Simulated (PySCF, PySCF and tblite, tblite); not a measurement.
# C₅H₇FO₂: conformers and averaged spectra

Aim: find the conformers of C₅H₇FO₂ (`O=C1OCCC[C@@H]1F`), weigh them, and average their properties.

Programs: PySCF 2.14.0 with density-fitted response routines of our own, and tblite 0.8.0. All values are computed, except where a source is named. Atoms count from 0 throughout.

### Step 1. The molecule as given

15 atoms, charge 0, multiplicity 1; geometry from: MMFF94s geometry.

Bonds of the start (Å): C1–C6 1.52, C1–O2 1.35, C3–C4 1.53, C3–H8 1.11, C3–H9 1.09, C4–C5 1.53, C4–H10 1.09, C4–H11 1.10, C5–C6 1.53, C5–H12 1.10, C5–H13 1.10, C6–F7 1.37, C6–H14 1.09, O0–C1 1.24, O2–C3 1.44.

### Step 2. GFN2-xTB relaxation, conformer 1

Job settings and geometry (Å):

```
{"job": {"xc": "GFN2-xTB", "basis": "xTB", "kind": "relax"}, "charge": 0, "multiplicity": 1}
O      2.759900     0.520000    -0.620300
C      1.580600     0.458200    -0.254200
O      0.718400     1.475100    -0.436500
C     -0.602700     1.359000     0.121500
C     -1.264100     0.043700    -0.282700
C     -0.306000    -1.142100    -0.232600
C      1.007600    -0.761100     0.442800
F      0.765900    -0.533400     1.774900
H     -0.519900     1.435200     1.221000
H     -1.204800     2.199100    -0.212100
H     -2.148500    -0.140700     0.331000
H     -1.629000     0.136100    -1.319700
H     -0.783000    -1.967700     0.316900
H     -0.096200    -1.491000    -1.253300
H      1.717400    -1.582400     0.381300
```

Run with:

```console
OMP_NUM_THREADS=1 python ens_run.py task.json out
```

The driver reads the study from task.json and runs its stages one after another.

Output:

```text
step      E/eV     max force
  0    -738.60799    2.915
  1    -738.64468    3.543
  2    -738.70661    0.538
  3    -738.71760    0.427
  4    -738.73694    0.195
  5    -738.73980    0.168
  6    -738.74406    0.108
  7    -738.74489    0.092
  8    -738.74578    0.069
  9    -738.74631    0.066
 10    -738.74686    0.062
 11    -738.74723    0.047
 12    -738.74755    0.045
 13    -738.74787    0.045
 14    -738.74827    0.047
 15    -738.74870    0.049
 16    -738.74906    0.049
 17    -738.74935    0.050
 18    -738.74963    0.052
 19    -738.74999    0.055
 20    -738.75049    0.061
 21    -738.75114    0.058
 22    -738.75188    0.065
 23    -738.75253    0.059
 24    -738.75295    0.051
 25    -738.75319    0.044
 26    -738.75338    0.033
 27    -738.75338    0.033
 28    -738.75347    0.031
 29    -738.75368    0.025
 30    -738.75375    0.031
 31    -738.75399    0.039
 32    -738.75422    0.047
 33    -738.75447    0.038
 34    -738.75468    0.041
 35    -738.75497    0.052
 36    -738.75540    0.068
 37    -738.75600    0.067
 38    -738.75664    0.065
 39    -738.75719    0.053
 40    -738.75765    0.063
 41    -738.75812    0.065
 42    -738.75865    0.067
 43    -738.75922    0.068
 44    -738.75980    0.056
 45    -738.76041    0.066
 46    -738.76103    0.063
 47    -738.76166    0.065
 48    -738.76230    0.061
 49    -738.76301    0.081
 50    -738.76383    0.097
 51    -738.76474    0.102
 52    -738.76575    0.121
 53    -738.76695    0.146
 54    -738.76822    0.128
 55    -738.76687    0.263
 56    -738.77041    0.082
 57    -738.77132    0.077
 58    -738.77380    0.084
 59    -738.77485    0.096
 60    -738.77714    0.101
 61    -738.77828    0.071
 62    -738.77887    0.059
 63    -738.77918    0.060
 64    -738.77942    0.033
 65    -738.77959    0.025
 66    -738.77967    0.019
 67    -738.77973    0.023
 68    -738.77979    0.021
 69    -738.77984    0.016
 70    -738.77986    0.008
 71    -738.77986    0.005
 72    -738.77987    0.006
 73    -738.77987    0.004
```

The energy fell by 0.172 eV, and the atoms moved 0.30 Å (root mean square).

**GFN2-xTB relaxation, conformer 2**

Job settings and geometry (Å):

```
{"job": {"xc": "GFN2-xTB", "basis": "xTB", "kind": "relax"}, "charge": 0, "multiplicity": 1}
O      2.212900     1.862600     0.269200
C      1.202700     1.152100     0.213600
O     -0.022700     1.692000     0.181800
C     -1.198800     0.967600    -0.241100
C     -1.142300    -0.522200     0.089900
C      0.176300    -1.076500    -0.408900
C      1.306100    -0.359000     0.312200
F      1.303300    -0.774500     1.622800
H     -2.057000     1.408900     0.266700
H     -1.326400     1.122500    -1.304600
H     -1.229300    -0.674400     1.163500
H     -1.984200    -1.044400    -0.388500
H      0.220900    -2.149200    -0.189300
H      0.275100    -0.935000    -1.492400
H      2.258800    -0.662400    -0.116700
```

Output:

```text
step      E/eV     max force
  0    -738.58849    2.827
  1    -738.62145    3.480
  2    -738.68298    0.499
  3    -738.69421    0.437
  4    -738.71199    0.235
  5    -738.71509    0.218
  6    -738.71985    0.142
  7    -738.72085    0.104
  8    -738.72173    0.088
  9    -738.72237    0.092
 10    -738.72317    0.067
 11    -738.72382    0.065
 12    -738.72433    0.062
 13    -738.72474    0.055
 14    -738.72523    0.052
 15    -738.72580    0.061
 16    -738.72634    0.056
 17    -738.72672    0.039
 18    -738.72672    0.039
 19    -738.72687    0.037
 20    -738.72721    0.084
 21    -738.72733    0.062
 22    -738.72747    0.068
 23    -738.72795    0.043
 24    -738.72806    0.037
 25    -738.72829    0.042
 26    -738.72844    0.045
 27    -738.72860    0.036
 28    -738.72873    0.037
 29    -738.72889    0.048
 30    -738.72905    0.046
 31    -738.72923    0.041
 32    -738.72940    0.037
 33    -738.72958    0.041
 34    -738.72978    0.052
 35    -738.72996    0.044
 36    -738.73011    0.026
 37    -738.73021    0.022
 38    -738.73028    0.020
 39    -738.73035    0.019
 40    -738.73041    0.018
 41    -738.73047    0.022
 42    -738.73051    0.020
 43    -738.73056    0.017
 44    -738.73060    0.020
 45    -738.73065    0.022
 46    -738.73070    0.020
 47    -738.73077    0.023
 48    -738.73084    0.024
 49    -738.73092    0.022
 50    -738.73101    0.029
 51    -738.73111    0.033
 52    -738.73125    0.030
 53    -738.73137    0.025
 54    -738.73145    0.016
 55    -738.73149    0.015
 56    -738.73152    0.015
 57    -738.73156    0.014
 58    -738.73159    0.014
 59    -738.73161    0.010
 60    -738.73163    0.011
 61    -738.73165    0.010
 62    -738.73167    0.011
 63    -738.73168    0.009
 64    -738.73169    0.008
 65    -738.73170    0.007
 66    -738.73170    0.005
 67    -738.73171    0.004
 68    -738.73171    0.003
```

Gain 0.143 eV; displacement 0.09 Å root mean square.

**GFN2-xTB relaxation, conformer 3**

Job settings and geometry (Å):

```
{"job": {"xc": "GFN2-xTB", "basis": "xTB", "kind": "relax"}, "charge": 0, "multiplicity": 1}
O      2.412300    -1.545400    -0.415300
C      1.345800    -0.971300    -0.146100
O      0.219100    -1.697700     0.043700
C     -1.082400    -1.094600    -0.184100
C     -1.189400     0.306000     0.375100
C     -0.059100     1.132500    -0.203100
C      1.273400     0.511400     0.174600
F      2.258600     1.230200    -0.446600
H     -1.281300    -1.132200    -1.250700
H     -1.825100    -1.745800     0.317900
H     -2.159400     0.744000     0.102500
H     -1.118900     0.288100     1.463400
H     -0.142400     1.199200    -1.282400
H     -0.097100     2.160900     0.171800
H      1.441600     0.622600     1.257500
```

Output:

```text
step      E/eV     max force
  0    -738.55069    3.269
  1    -738.56962    4.392
  2    -738.65972    0.659
  3    -738.66817    0.327
  4    -738.68533    0.471
  5    -738.68999    0.303
  6    -738.69412    0.137
  7    -738.69631    0.210
  8    -738.69839    0.218
  9    -738.69962    0.139
 10    -738.70071    0.110
 11    -738.70170    0.129
 12    -738.70266    0.127
 13    -738.70350    0.090
 14    -738.70436    0.098
 15    -738.70533    0.136
 16    -738.70636    0.136
 17    -738.70737    0.090
 18    -738.70836    0.074
 19    -738.70935    0.125
 20    -738.71026    0.127
 21    -738.71091    0.069
 22    -738.71136    0.046
 23    -738.71173    0.071
 24    -738.71206    0.087
 25    -738.71226    0.050
 26    -738.71234    0.020
 27    -738.71234    0.020
 28    -738.71236    0.020
 29    -738.71247    0.017
 30    -738.71251    0.017
 31    -738.71257    0.018
 32    -738.71262    0.020
 33    -738.71270    0.024
 34    -738.71279    0.027
 35    -738.71287    0.020
 36    -738.71294    0.023
 37    -738.71300    0.022
 38    -738.71306    0.017
 39    -738.71311    0.017
 40    -738.71316    0.017
 41    -738.71322    0.017
 42    -738.71328    0.020
 43    -738.71334    0.017
 44    -738.71339    0.019
 45    -738.71344    0.020
 46    -738.71348    0.015
 47    -738.71351    0.013
 48    -738.71354    0.012
 49    -738.71357    0.016
 50    -738.71360    0.014
 51    -738.71364    0.015
 52    -738.71367    0.017
 53    -738.71371    0.021
 54    -738.71376    0.024
 55    -738.71384    0.022
 56    -738.71390    0.018
 57    -738.71395    0.016
 58    -738.71400    0.021
 59    -738.71406    0.024
 60    -738.71412    0.022
 61    -738.71416    0.012
 62    -738.71417    0.008
 63    -738.71418    0.007
 64    -738.71419    0.007
 65    -738.71419    0.006
 66    -738.71420    0.006
 67    -738.71420    0.006
 68    -738.71420    0.004
 69    -738.71421    0.004
```

Relaxing gained 0.164 eV and moved the atoms by 0.10 Å on average (rms).

### Step 3. Shieldings, conformer 1: PBE0/pcSseg-1

Job settings and geometry (Å):

```
{"job": {"xc": "PBE0", "basis": "pcSseg-1", "kind": "nmr", "pop": true}, "charge": 0, "multiplicity": 1}
O      2.595273     0.606288    -0.829075
C      1.524215     0.522956    -0.299060
O      0.681841     1.549194    -0.252717
C     -0.632559     1.300121     0.237356
C     -1.212075     0.071759    -0.456766
C     -0.372620    -1.165696    -0.107691
C      1.026964    -0.769076     0.368689
F      0.989588    -0.544878     1.737796
H     -0.611184     1.166414     1.323845
H     -1.198867     2.202244    -0.000425
H     -2.249369    -0.065444    -0.155313
H     -1.188820     0.250445    -1.533751
H     -0.838331    -1.729806     0.702659
H     -0.282818    -1.823712    -0.971125
H      1.764349    -1.562819     0.213668
```

Output:

```text
coarse grid: 13032 points
cycle   1  E = -444.2504977404  dE =  1.361e+00  |g| = 9.958e-01  |ddm| = 3.442e+00
cycle   2  E = -443.8059164467  dE =  4.446e-01  |g| = 1.855e+00  |ddm| = 1.939e+00
cycle   3  E = -444.4167658804  dE = -6.108e-01  |g| = 2.756e-01  |ddm| = 1.462e+00
cycle   4  E = -444.4293756816  dE = -1.261e-02  |g| = 1.088e-01  |ddm| = 2.440e-01
cycle   5  E = -444.4312745724  dE = -1.899e-03  |g| = 2.401e-02  |ddm| = 7.120e-02
cycle   6  E = -444.4313973291  dE = -1.228e-04  |g| = 6.605e-03  |ddm| = 2.098e-02
cycle   7  E = -444.4314057451  dE = -8.416e-06  |g| = 1.413e-03  |ddm| = 4.819e-03
final grid: 127664 points
cycle   8  E = -444.5085104489  dE = -3.283e-05  |g| = 1.471e-02  |ddm| = 3.029e-02
cycle   9  E = -444.5084382322  dE =  7.222e-05  |g| = 2.473e-02  |ddm| = 2.535e-02
cycle  10  E = -444.5085497011  dE = -1.115e-04  |g| = 2.943e-03  |ddm| = 1.658e-02
cycle  11  E = -444.5085512533  dE = -1.552e-06  |g| = 5.313e-04  |ddm| = 1.978e-03
cycle  12  E = -444.5085512957  dE = -4.237e-08  |g| = 2.046e-04  |ddm| = 4.579e-04
cycle  13  E = -444.5085513044  dE = -8.716e-09  |g| = 3.188e-05  |ddm| = 1.646e-04
cycle  14  E = -444.5085513046  dE = -2.161e-10  |g| = 5.047e-06  |ddm| = 3.503e-05
converged SCF energy = -444.5085513046

GIAO shielding tensors (ppm)
atom      isotropic    diamagn.    paramagn.     s11        s22        s33       span
  0 O     -133.127     398.149    -531.276   -427.630   -249.010    277.260    704.890
  1 C       16.853     248.009    -231.156    -83.396     56.233     77.723    161.119
  2 O      121.064     397.476    -276.413    -78.475    189.842    251.824    330.298
  3 C      119.632     245.953    -126.321     91.099    107.411    160.385     69.286
  4 C      161.387     248.913     -87.526    152.403    163.278    168.478     16.075
  5 C      156.244     248.075     -91.831    146.312    151.884    170.536     24.224
  6 C       94.553     246.754    -152.201     67.388     84.866    131.405     64.018
  7 F      374.394     474.788    -100.394    319.952    385.941    417.289     97.337
  8 H       26.963      29.718      -2.756     24.474     25.479     30.935      6.461
  9 H       27.337      28.383      -1.047     22.575     26.630     32.805     10.229
 10 H       30.001      29.489       0.513     25.295     27.852     36.857     11.562
 11 H       29.900      30.159      -0.259     25.417     28.005     36.279     10.863
 12 H       29.379      29.616      -0.237     25.141     28.034     34.964      9.824
 13 H       29.554      29.959      -0.405     24.789     27.895     35.977     11.188
 14 H       26.594      29.749      -3.155     23.339     25.648     30.797      7.458
```

It took 20 s on 1 thread of AMD EPYC 7R43, shared host.

In short: HOMO -7.91 eV, LUMO -0.33 eV; dipole 4.60 D.

### Step 4. Shieldings, conformer 2: PBE0/pcSseg-1

Job settings and geometry (Å):

```
{"job": {"xc": "PBE0", "basis": "pcSseg-1", "kind": "nmr", "pop": false}, "charge": 0, "multiplicity": 1}
O      2.117377     1.854730     0.482430
C      1.166241     1.154012     0.280024
O     -0.034350     1.697140     0.113003
C     -1.189743     0.957436    -0.272822
C     -1.142062    -0.510637     0.116166
C      0.154608    -1.104201    -0.423509
C      1.309592    -0.382241     0.252431
F      1.374649    -0.793376     1.574244
H     -2.028615     1.473212     0.201628
H     -1.289720     1.056721    -1.361525
H     -1.159314    -0.612990     1.202959
H     -2.013162    -1.019168    -0.295282
H      0.222360    -2.170041    -0.201455
H      0.223281    -0.965751    -1.503980
H      2.284443    -0.626857    -0.186226
```

Output:

```text
coarse grid: 13032 points
cycle   1  E = -444.2460897097  dE =  1.370e+00  |g| = 1.006e+00  |ddm| = 3.411e+00
cycle   2  E = -443.7666662976  dE =  4.794e-01  |g| = 1.905e+00  |ddm| = 2.045e+00
cycle   3  E = -444.4161903963  dE = -6.495e-01  |g| = 2.917e-01  |ddm| = 1.531e+00
cycle   4  E = -444.4303606239  dE = -1.417e-02  |g| = 1.121e-01  |ddm| = 2.648e-01
cycle   5  E = -444.4323732772  dE = -2.013e-03  |g| = 2.522e-02  |ddm| = 7.645e-02
cycle   6  E = -444.4325097513  dE = -1.365e-04  |g| = 6.730e-03  |ddm| = 2.240e-02
cycle   7  E = -444.4325184836  dE = -8.732e-06  |g| = 1.440e-03  |ddm| = 5.050e-03
final grid: 127664 points
cycle   8  E = -444.5078499148  dE = -2.571e-05  |g| = 1.491e-02  |ddm| = 2.914e-02
cycle   9  E = -444.5077751155  dE =  7.480e-05  |g| = 2.515e-02  |ddm| = 2.664e-02
cycle  10  E = -444.5078900518  dE = -1.149e-04  |g| = 3.086e-03  |ddm| = 1.725e-02
cycle  11  E = -444.5078917852  dE = -1.733e-06  |g| = 4.833e-04  |ddm| = 2.088e-03
cycle  12  E = -444.5078918194  dE = -3.417e-08  |g| = 2.001e-04  |ddm| = 4.642e-04
cycle  13  E = -444.5078918279  dE = -8.473e-09  |g| = 2.585e-05  |ddm| = 1.631e-04
cycle  14  E = -444.5078918280  dE = -1.376e-10  |g| = 3.838e-06  |ddm| = 2.714e-05
converged SCF energy = -444.5078918280

GIAO shielding tensors (ppm)
atom      isotropic    diamagn.    paramagn.     s11        s22        s33       span
  0 O     -140.543     397.756    -538.299   -431.005   -265.876    275.253    706.258
  1 C       20.196     246.215    -226.018    -82.455     62.349     80.696    163.152
  2 O      133.642     396.435    -262.793    -69.337    213.954    256.310    325.647
  3 C      115.212     243.525    -128.313     88.297    105.105    152.234     63.937
  4 C      165.672     249.360     -83.688    155.544    169.884    171.587     16.043
  5 C      154.220     249.550     -95.330    146.909    152.904    162.846     15.937
  6 C       97.537     245.406    -147.870     70.060     94.755    127.795     57.735
  7 F      382.530     473.702     -91.172    310.499    398.216    438.874    128.374
  8 H       27.000      27.980      -0.980     22.224     26.557     32.220      9.997
  9 H       27.344      28.998      -1.654     22.817     26.773     32.443      9.626
 10 H       29.407      30.456      -1.050     25.279     28.334     34.606      9.327
 11 H       30.306      29.754       0.552     26.053     27.699     37.167     11.113
 12 H       29.325      29.818      -0.493     25.287     27.120     35.568     10.282
 13 H       30.072      30.957      -0.885     26.691     28.056     35.469      8.778
 14 H       26.647      29.391      -2.745     23.520     25.877     30.543      7.022
```

It took 18 s on 1 thread of AMD EPYC 7R43, shared host.

In short: HOMO -7.89 eV, LUMO -0.36 eV; dipole 5.21 D.

### Step 5. Shieldings, conformer 3: PBE0/pcSseg-1

Job settings and geometry (Å):

```
{"job": {"xc": "PBE0", "basis": "pcSseg-1", "kind": "nmr", "pop": false}, "charge": 0, "multiplicity": 1}
O      2.388867    -1.549088    -0.176290
C      1.339064    -0.983161    -0.084541
O      0.202783    -1.683266    -0.116104
C     -1.086977    -1.089013    -0.220847
C     -1.178309     0.296954     0.398023
C     -0.079004     1.160999    -0.205692
C      1.258389     0.534198     0.164253
F      2.274691     1.140366    -0.535768
H     -1.344121    -1.042069    -1.286614
H     -1.763164    -1.794785     0.268583
H     -2.162480     0.716286     0.191574
H     -1.050157     0.233754     1.480700
H     -0.169938     1.189050    -1.294018
H     -0.121994     2.186035     0.164933
H      1.487936     0.691730     1.229896
```

Output:

```text
coarse grid: 13032 points
cycle   1  E = -444.2411210712  dE =  1.377e+00  |g| = 1.012e+00  |ddm| = 3.412e+00
cycle   2  E = -443.7264849765  dE =  5.146e-01  |g| = 1.957e+00  |ddm| = 2.159e+00
cycle   3  E = -444.4138356875  dE = -6.874e-01  |g| = 2.936e-01  |ddm| = 1.620e+00
cycle   4  E = -444.4281215287  dE = -1.429e-02  |g| = 1.145e-01  |ddm| = 2.668e-01
cycle   5  E = -444.4302143430  dE = -2.093e-03  |g| = 2.672e-02  |ddm| = 7.881e-02
cycle   6  E = -444.4303669388  dE = -1.526e-04  |g| = 6.446e-03  |ddm| = 2.316e-02
cycle   7  E = -444.4303748686  dE = -7.930e-06  |g| = 1.438e-03  |ddm| = 4.943e-03
final grid: 127664 points
cycle   8  E = -444.5077976250  dE = -3.268e-05  |g| = 1.485e-02  |ddm| = 2.934e-02
cycle   9  E = -444.5077255260  dE =  7.210e-05  |g| = 2.483e-02  |ddm| = 2.624e-02
cycle  10  E = -444.5078375367  dE = -1.120e-04  |g| = 2.959e-03  |ddm| = 1.702e-02
cycle  11  E = -444.5078391124  dE = -1.576e-06  |g| = 5.296e-04  |ddm| = 2.020e-03
cycle  12  E = -444.5078391540  dE = -4.159e-08  |g| = 2.060e-04  |ddm| = 4.900e-04
cycle  13  E = -444.5078391628  dE = -8.835e-09  |g| = 2.871e-05  |ddm| = 1.761e-04
cycle  14  E = -444.5078391630  dE = -1.722e-10  |g| = 5.376e-06  |ddm| = 2.834e-05
converged SCF energy = -444.5078391630

GIAO shielding tensors (ppm)
atom      isotropic    diamagn.    paramagn.     s11        s22        s33       span
  0 O     -129.130     396.368    -525.498   -435.769   -261.365    309.745    745.514
  1 C       17.732     246.864    -229.133    -85.147     66.668     71.674    156.821
  2 O      127.646     397.191    -269.545    -66.761    207.860    241.839    308.600
  3 C      115.648     243.792    -128.144     89.262    105.276    152.406     63.144
  4 C      161.182     250.480     -89.298    150.960    163.216    169.370     18.410
  5 C      154.394     249.256     -94.862    141.171    154.281    167.730     26.559
  6 C       98.106     246.819    -148.713     62.058     89.284    142.975     80.917
  7 F      384.768     469.211     -84.442    349.961    389.213    415.131     65.169
  8 H       27.358      29.159      -1.801     23.135     26.646     32.293      9.158
  9 H       27.168      28.157      -0.988     22.440     26.698     32.366      9.926
 10 H       30.032      29.841       0.191     25.710     27.472     36.913     11.204
 11 H       29.907      31.037      -1.130     26.180     28.213     35.329      9.150
 12 H       29.775      30.751      -0.977     26.828     28.415     34.081      7.253
 13 H       29.266      29.906      -0.640     24.959     27.632     35.207     10.249
 14 H       26.732      29.432      -2.700     23.533     27.723     28.939      5.406
```

Run time: 18 s. Hardware: 1 thread of AMD EPYC 7R43, shared host.

Key values: HOMO -7.93 eV, LUMO -0.25 eV; dipole 5.70 D.

(Continued in part 2 of 2.)
